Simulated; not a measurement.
# TiSn3O8: a closer look at a trial structure, part 2 of 4

This session takes a relaxed cell of TiSn3O8 and sets out to compute bands, density of states and charges, tighten the relaxation and compute its phonons.

DFT PBE, scalar-relativistic, plane waves, PAW. Earlier steps stand in the parts before.

### Step 3. A run with other settings

input.yaml

```yaml
crystal:
  lattice:
    - [6.37900131, -6.38938214, 0.0]
    - [6.37900131, 6.38938214, 0.0]
    - [0.0, 0.0, 12.02023031]
  atoms:
    - { symbol: Ti, position: [0.0, 0.0, 0.0] }
    - { symbol: Sn, position: [0.0, 0.0, 0.5] }
    - { symbol: Sn, position: [0.5, 0.5, 0.2453262566] }
    - { symbol: Sn, position: [0.5, 0.5, 0.7546737434] }
    - { symbol: O, position: [0.7030294153, 0.7030294153, 0.0] }
    - { symbol: O, position: [0.6937742259, 0.6937742259, 0.5] }
    - { symbol: O, position: [0.8103870354, 0.1896129646, 0.238358158] }
    - { symbol: O, position: [0.8103870354, 0.1896129646, 0.761641842] }
    - { symbol: O, position: [0.2969705847, 0.2969705847, 0.0] }
    - { symbol: O, position: [0.3062257741, 0.3062257741, 0.5] }
    - { symbol: O, position: [0.1896129646, 0.8103870354, 0.238358158] }
    - { symbol: O, position: [0.1896129646, 0.8103870354, 0.761641842] }
basis:
  ecutwfc: 420
kpoints:
  mp_grid: { grid: [6, 6, 4] }
hamiltonian:
  xc: pbe
scf:
  occupations: { method: gaussian, width: 0.02 }
  max_iter: 75
output:
  forces: true
  eigenvalues: true
  stress: true
```

Started as:

```
> dft run input.yaml --threads 4 --pin off --max-ram 8192MiB --backend cpu --events-out ev --progress --plain --runs-dir out
```

The program printed, shortened:

```text
Warning: RAYON_NUM_THREADS=4 ignored (pool sized by the plan → 4); use --threads N
[...]
Pseudopotentials: kind: paw
Pseudopotential: Ti, paw, valence charge 12, recommended cutoff 420 eV (normal), Ti.paw
Pseudopotential: Sn, paw, valence charge 14, recommended cutoff 420 eV (normal), Sn.paw
Pseudopotential: O, paw, valence charge 6, recommended cutoff 420 eV (normal), O.paw
Functional definition: PBE
[...]
Crystal: 12 atoms, lattice volume = 979.838 Å³
[...]
  atom   5  O      0.06093042     0.00000000     0.00000000
  atom   6  O     -0.14312918     0.00000000     0.00000000
  atom   7  O      0.00000000    -0.37215918    -0.23621235
  atom   8  O      0.00000000    -0.37215918     0.23621235
[...]
--- Stress (GPa, compression-positive) ---
       -3.125637       0.000000       0.000000
        0.000000      -2.857452       0.000000
        0.000000       0.000000      -3.932827
  P = ⅓ Tr σ = -3.3053 GPa (-33.053 kbar)
--- Band table (eV; the first three rows and the last of 39) ---
[...]
```

Wall time 83 s (4 threads of Arm Neoverse V1, shared host); peak memory 2.7 GiB.

### Step 4. A look at that input

The run converged and reported no error. That alone doesn't make the input a sound one.

Lengths in bohr were typed where ångström are read, so every distance is 1.89 times too long and the bonds are broken. The shortest distance in the input is 3.75 Å, between atoms 1 (Ti) and 7 (O).

Fix: divide the lengths by 1.8897.

| run | ending | energy change | pressure (GPa) | gap (eV) | force (eV/Å) | cycles | time |
| --- | --- | --- | --- | --- | --- | --- | --- |
| step 2 | converged | 0 | 0.0 | 1.76 | 0.01 | 8 | 38 s |
| altered | converged | +4.91 eV/atom | -3.3 | 0.00 | 0.44 | 30 | 83 s |

Changing the structure moves the energy by +4.91 eV/atom, and the pressure goes from 0.0 to -3.3 GPa, the gap on the mesh closes (it was 1.76 eV) and the largest force goes from 0.01 to 0.44 eV/Å.

(Part 2 of 4 ends here.)
